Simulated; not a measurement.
# BIr3Pd: what a guessed cell relaxes into, part 2 of 2

Aim: relax a trial structure of BIr3Pd and see where it ends.

DFT PBE, scalar-relativistic, plane waves, PAW. Earlier steps stand in the parts before.

## Step 4: Spin check on a coarse mesh

Input file input.yaml:

```yaml
crystal:
  lattice:
    - [4.7258942709, 0.0, 0.0]
    - [0.0, 4.7258942709, 0.0]
    - [0.0, 0.0, 4.7258942709]
  atoms:
    - { symbol: B, position: [0.5, 0.5, 0.5] }
    - { symbol: Pd, position: [0.0, 0.0, 0.0], spin: 1.0 }
    - { symbol: Ir, position: [0.5, 0.0, 0.0], spin: 1.0 }
    - { symbol: Ir, position: [0.0, 0.5, 0.0], spin: 1.0 }
    - { symbol: Ir, position: [0.0, 0.0, 0.5], spin: 1.0 }
basis:
  ecutwfc: 420
kpoints:
  mp_grid: { grid: [4, 4, 4] }
hamiltonian:
  xc: pbe
scf:
  occupations: { method: gaussian, width: 0.1 }
  lower_state_search: "off"
output:
  forces: true
  stress: true
  eigenvalues: true
  populations: true
magnetization:
  spin_polarized: true
```

Run with:

```
$ dft run input.yaml --threads 1 --pin off --max-ram 2560MiB --backend cpu --events-out ev --progress --plain --runs-dir out
```

Log, shortened:

```text
[...]
SCF converged after 16 iterations
Magnetization: 3.1978 μB (37.5989 up, 34.4011 down)
Absolute magnetization: 3.4367 μB (∫|ρ↑−ρ↓|, with the PAW one-centre terms)
Spin contamination: 0.0417 ħ² per cell (⟨S²⟩ above its minimum at these occupations)
Per-site moments (μB) at R_I (Å): [(-0.06759215701930123, 1.3784561530261683), (0.5231691031216733, 0.9747156933731249), (0.7675944908145861, 0.9747156933731249), (0.7675944908145867, 0.9747156933731249), (0.7675944908145867, 0.9747156933731249)]
Free energy (F): -42919.677933 eV
[...]
E sigma→0 (E₀):  -42919.661820 eV
Entropy (-TS):   -0.032226 eV (-6.445 meV/atom)
Fermi energy:    11.748516 eV
[...]
--- Forces (eV/Å), atoms counted from 1 ---
  atom   1  B     -0.00000000    -0.00000000    -0.00000000
  atom   2  Pd    -0.00000000    -0.00000000     0.00000000
  atom   3  Ir     0.00000000    -0.00000000    -0.00000000
  atom   4  Ir     0.00000000     0.00000000    -0.00000000
  atom   5  Ir     0.00000000     0.00000000     0.00000000
[...]
--- Stress (GPa, compression-positive) ---
        1.130183       0.000000       0.000000
        0.000000       1.130183       0.000000
        0.000000       0.000000       1.130183
  P = ⅓ Tr σ = 1.1302 GPa (11.302 kbar)
--- Band table (eV; the first three rows and the last of 20) ---
[...]
--- Löwdin populations: 5 sites ---
  site symbol       q [e]    m [muB]
     0      B      3.4200    -0.0952
     1     Pd     16.9297     0.4660
     2     Ir     16.9713     0.9586
     3     Ir     16.9713     0.9586
     4     Ir     16.9713     0.9586
  spilling = 0.010227 (of n_electrons = 72.000000)
```

Wall time 10 s (1 thread of AMD EPYC 7R43 (Zen 3), shared host); peak memory 0.45 GiB.

Per atom:

| atom | moment in the atom's sphere (μB) | Löwdin electrons |
| --- | --- | --- |
| B1 | -0.07 | 3.42 |
| Pd2 | 0.52 | 16.93 |
| Ir3 | 0.77 | 16.97 |
| Ir4 | 0.77 | 16.97 |
| Ir5 | 0.77 | 16.97 |

The Löwdin counts miss 0.74 of the 72 electrons, which the atomic orbitals do not span, so they are no charges.

The same cell is solved with trial moments on Ir and Pd. The largest site moment that stays is 0.77 μB and the cell's total 3.20 μB. The workflow keeps spin only above 0.25 μB on a site, so spin is kept from here on.

## Step 5: Relaxation on the finer mesh

The end of the coarse run is made exact in the group found at a tolerance of 0.06 Å and reduced to its primitive cell.

Input file input.yaml:

```yaml
crystal:
  lattice:
    - [4.7258942709, 0.0, 0.0]
    - [0.0, 4.7258942709, 0.0]
    - [0.0, 0.0, 4.7258942709]
  atoms:
    - { symbol: B, position: [0.5, 0.5, 0.5] }
    - { symbol: Pd, position: [0.0, 0.0, 0.0], spin: 0.58 }
    - { symbol: Ir, position: [0.5, 0.0, 0.0], spin: 0.84 }
    - { symbol: Ir, position: [0.0, 0.5, 0.0], spin: 0.84 }
    - { symbol: Ir, position: [0.0, 0.0, 0.5], spin: 0.84 }
basis:
  ecutwfc: 420
kpoints:
  mp_grid: { grid: [8, 8, 8] }
hamiltonian:
  xc: pbe
scf:
  occupations: { method: gaussian, width: 0.1 }
output:
  forces: true
  stress: true
  eigenvalues: true
  populations: true
  write_density: true
  write_potential: true
  elf: true
  volumetric_format: npy
magnetization:
  spin_polarized: true
relax:
  adjacent_minimum: "off"
  f_tol: 0.01
  max_steps: 80
  cell: { stress_tol: 0.05 }
```

Run with:

```
$ dft run input.yaml --threads 1 --pin off --max-ram 2560MiB --backend cpu --events-out ev --progress --plain --runs-dir out
```

Log, shortened:

```text
Warning: RAYON_NUM_THREADS=1 ignored (pool sized by the plan → 1); use --threads N
[...]
[... 5 set-up lines as earlier in the session ...]
[...]
Crystal: 5 atoms, lattice volume = 105.548 Å³
Basis set: ecut = 420 eV, 2103 PW (Γ), exchange–correlation on 64×64×64 points (8 copies of the dense FFT grid, shifted against one another)
Bands: 46, of which v1, the nominal top of the filled ones, is band 36 counted from 1 (35 counted from 0)
[... 1 set-up line as earlier in the session ...]
Space group: Pm-3m (ITA 221), of the structure as read, at distance tolerance 4.7e-5 Å
[...]
  F+E_penalty+E_count = -42919.70516555 eV   max|allowed force component| = 1.515e-29 eV/Å   (the final SCF, on the basis selected at the relaxed cell)
  cell:  # Å, volume = 106.5571 Å³
    - [4.740899981695987, -1.1234591342258875e-33, -6.419766481290786e-35]
    - [-9.950638046000717e-34, 4.740899981695987, 1.6049416203226965e-35]
    - [0.0, 0.0, 4.740899981695987]
  atoms:
    - { symbol: B, position: [0.5, 0.5, 0.5] }
    - { symbol: Pd, position: [-3.7356650004484943e-36, -4.669581250529732e-37, -6.367610796199404e-37] }
    - { symbol: Ir, position: [0.5, -6.7921181825632935e-37, -4.2450738641967545e-37] }
    - { symbol: Ir, position: [2.207438409339592e-36, 0.5, -4.245073864073224e-37] }
    - { symbol: Ir, position: [2.207438409361193e-36, -6.792118182735061e-37, 0.5] }
--- Löwdin populations: 5 sites ---
  site symbol       q [e]    m [muB]
     0      B      3.3906    -0.1468
     1     Pd     16.9286     0.4426
     2     Ir     16.9778     0.8164
     3     Ir     16.9778     0.8164
     4     Ir     16.9778     0.8164
  spilling = 0.010381 (of n_electrons = 72.000000)
```

Wall time 69 s (1 thread of AMD EPYC 7R43 (Zen 3), shared host); peak memory 0.61 GiB.

Step by step:

| step | energy from step 1 (eV/cell) | largest force component (eV/Å) | pressure (GPa) | volume (Å³) |
| --- | --- | --- | --- | --- |
| 1 | 0.0000 | 0.0000 | 0.99 | 105.55 |
| 2 | -0.0021 | 0.0000 | -0.36 | 106.93 |
| 3 | -0.0027 | 0.0000 | -0.01 | 106.56 |
| 4 | -0.0031 | 0.0000 | -0.01 | 106.56 |

Step 1 is the start. Step 4 repeats the geometry before it on a plane-wave basis chosen anew for that cell, so its energy need not be comparable with the rows above.

|  | before | after | change |
| --- | --- | --- | --- |
| a (Å) | 4.726 | 4.741 | +0.3 % |
| b (Å) | 4.726 | 4.741 | +0.3 % |
| c (Å) | 4.726 | 4.741 | +0.3 % |
| volume (Å³/atom) | 21.11 | 21.31 | +1.0 % |
| shortest distance (Å) | 2.363 | 2.370 | +0.3 % |
| space group (0.01 Å) | Pm-3m | Pm-3m | same |

The run keeps the 48 symmetry operations of the start, so it could not have lowered the symmetry.

Site by site:

```csv
atom,moment in the atom's sphere (μB),Löwdin electrons
B1,-0.10,3.39
Pd2,0.50,16.93
Ir3,0.66,16.98
Ir4,0.66,16.98
Ir5,0.66,16.98
```

The Löwdin counts miss 0.75 of the 72 electrons, which the atomic orbitals do not span, so they are no charges.

Density in a lattice plane of the grid's cell (edges 4.74 and 4.74 Å, at 1.000 of the third edge), which holds Pd and Ir.

Ten even steps from '0' (0.04 e/Å³) to '9' (14.07 e/Å³):
```
986310001246664210001368
653100000134443100000135
221000000012221000000012
000000000000000000000000
000000000000000000000000
000000000000000000000000
221000000000000000000012
443100000000000000000134
654210000000000000001245
665310000000000000001356
654210000000000000001245
443100000000000000000134
221000000000000000000012
000000000000000000000000
000000000000000000000000
000000000000000000000000
221000000012221000000012
653100000134443100000135
986310001246664210001368
997410001356665310001479
```
Columns run along the first of these edges and rows up along the second, over one cell in 24 and 20 even steps from the bottom left corner. Atoms in the plane (fractional): Pd at (1.00, 1.00), Ir at (0.50, 1.00), Ir at (0.00, 0.50).

ELF in the same plane.

Ten even steps from ' ' (0.05) to '@' (0.67):
```
++++####++----==**@@@@%%**%%@@@@**==----++####++
**####**==------++##@@@@@@@@@@##++------==**####
****++==----------++##%%%%%%##++----------==++**
====----------------==++++++==----------------==
------------------------------------------------
++====----------::::::::::::::::::----------====
%%##**++------::::::..........::::::------++**##
@@@@@@##++----::::....      ....::::----++##@@@@
##%%@@@@##==--::....          ....::--==##@@@@%%
--**@@@@##==--::....          ....::--==##@@@@**
##%%@@@@##==--::....          ....::--==##@@@@%%
@@@@@@##++----::::....      ....::::----++##@@@@
%%##**++------::::::..........::::::------++**##
++====----------::::::::::::::::::----------====
------------------------------------------------
====----------------==++++++==----------------==
****++==----------++##%%%%%%##++----------==++**
**####**==------++##@@@@@@@@@@##++------==**####
++++####++----==**@@@@%%**%%@@@@**==----++####++
--==**##++----==##@@@@**--**@@@@##==----++##**==
```
Columns run along the first of these edges and rows up along the second, over one cell in 24 and 20 even steps from the bottom left corner. Atoms in the plane (fractional): Pd at (1.00, 1.00), Ir at (0.50, 1.00), Ir at (0.00, 0.50).

Both are smooth fields of the valence electrons: close to the nuclei they are not physical.

Spin density (up less down) in a lattice plane of the grid's cell (edges 4.74 and 4.74 Å, at 1.000 of the third edge), which holds Pd and Ir.

Ten even steps from ' ' (-0.01 e/Å³) to '@' (0.41 e/Å³):
```
##%%**::        ..--****++****--..        ::**%%
::==++::        ::++##**++**##++::        ::++==
  ......        ..--==========--..        ......
                  ..::::::::::..                
                                                
    ..                                      ..  
..::----..                              ..----::
::==##++--..                          ..--++##==
++++##**--..                          ..--**##++
++++==++--..                          ..--++==++
++++##**--..                          ..--**##++
::==##++--..                          ..--++##==
..::----..                              ..----::
    ..                                      ..  
                                                
                  ..::::::::::..                
  ......        ..--==========--..        ......
::==++::        ::++##**++**##++::        ::++==
##%%**::        ..--****++****--..        ::**%%
@@%%--            ..--++++++--..            --%%
```
Columns run along the first of these edges and rows up along the second, over one cell in 24 and 20 even steps from the bottom left corner. Atoms in the plane (fractional): Pd at (1.00, 1.00), Ir at (0.50, 1.00), Ir at (0.00, 0.50).

Outside the cores ELF peaks at 0.89 in the shell around B, 0.7 Å from B.

## Step 6: Outcome

The summary covers parts 1 to 2. Changes of volume or cell count from the first structure of part 1.

| quantity | value |
| --- | --- |
| symmetry at the end (tolerance 0.05 Å) | space group Pm-3m (No. 221) |
| conventional cell | a = 4.741 Å, b = 4.741 Å, c = 4.741 Å, α = 90.00°, β = 90.00°, γ = 90.00° |
| volume | 21.31 Å³/atom |
| energy over the elements | +3.00 eV/atom |
| gap on the mesh | none (metal) |
| total moment | 2.69 μB/cell |

**Reading.** The space group Pm-3m (No. 221) is kept, and the volume per atom grows by 78.4 % from the first guess. With a positive formation energy it can't be a ground state. No finished test with a distortion of lower symmetry is shown, so the end may be a saddle point. The runs treat Ir without spin-orbit coupling. Other magnetic orders were not searched.
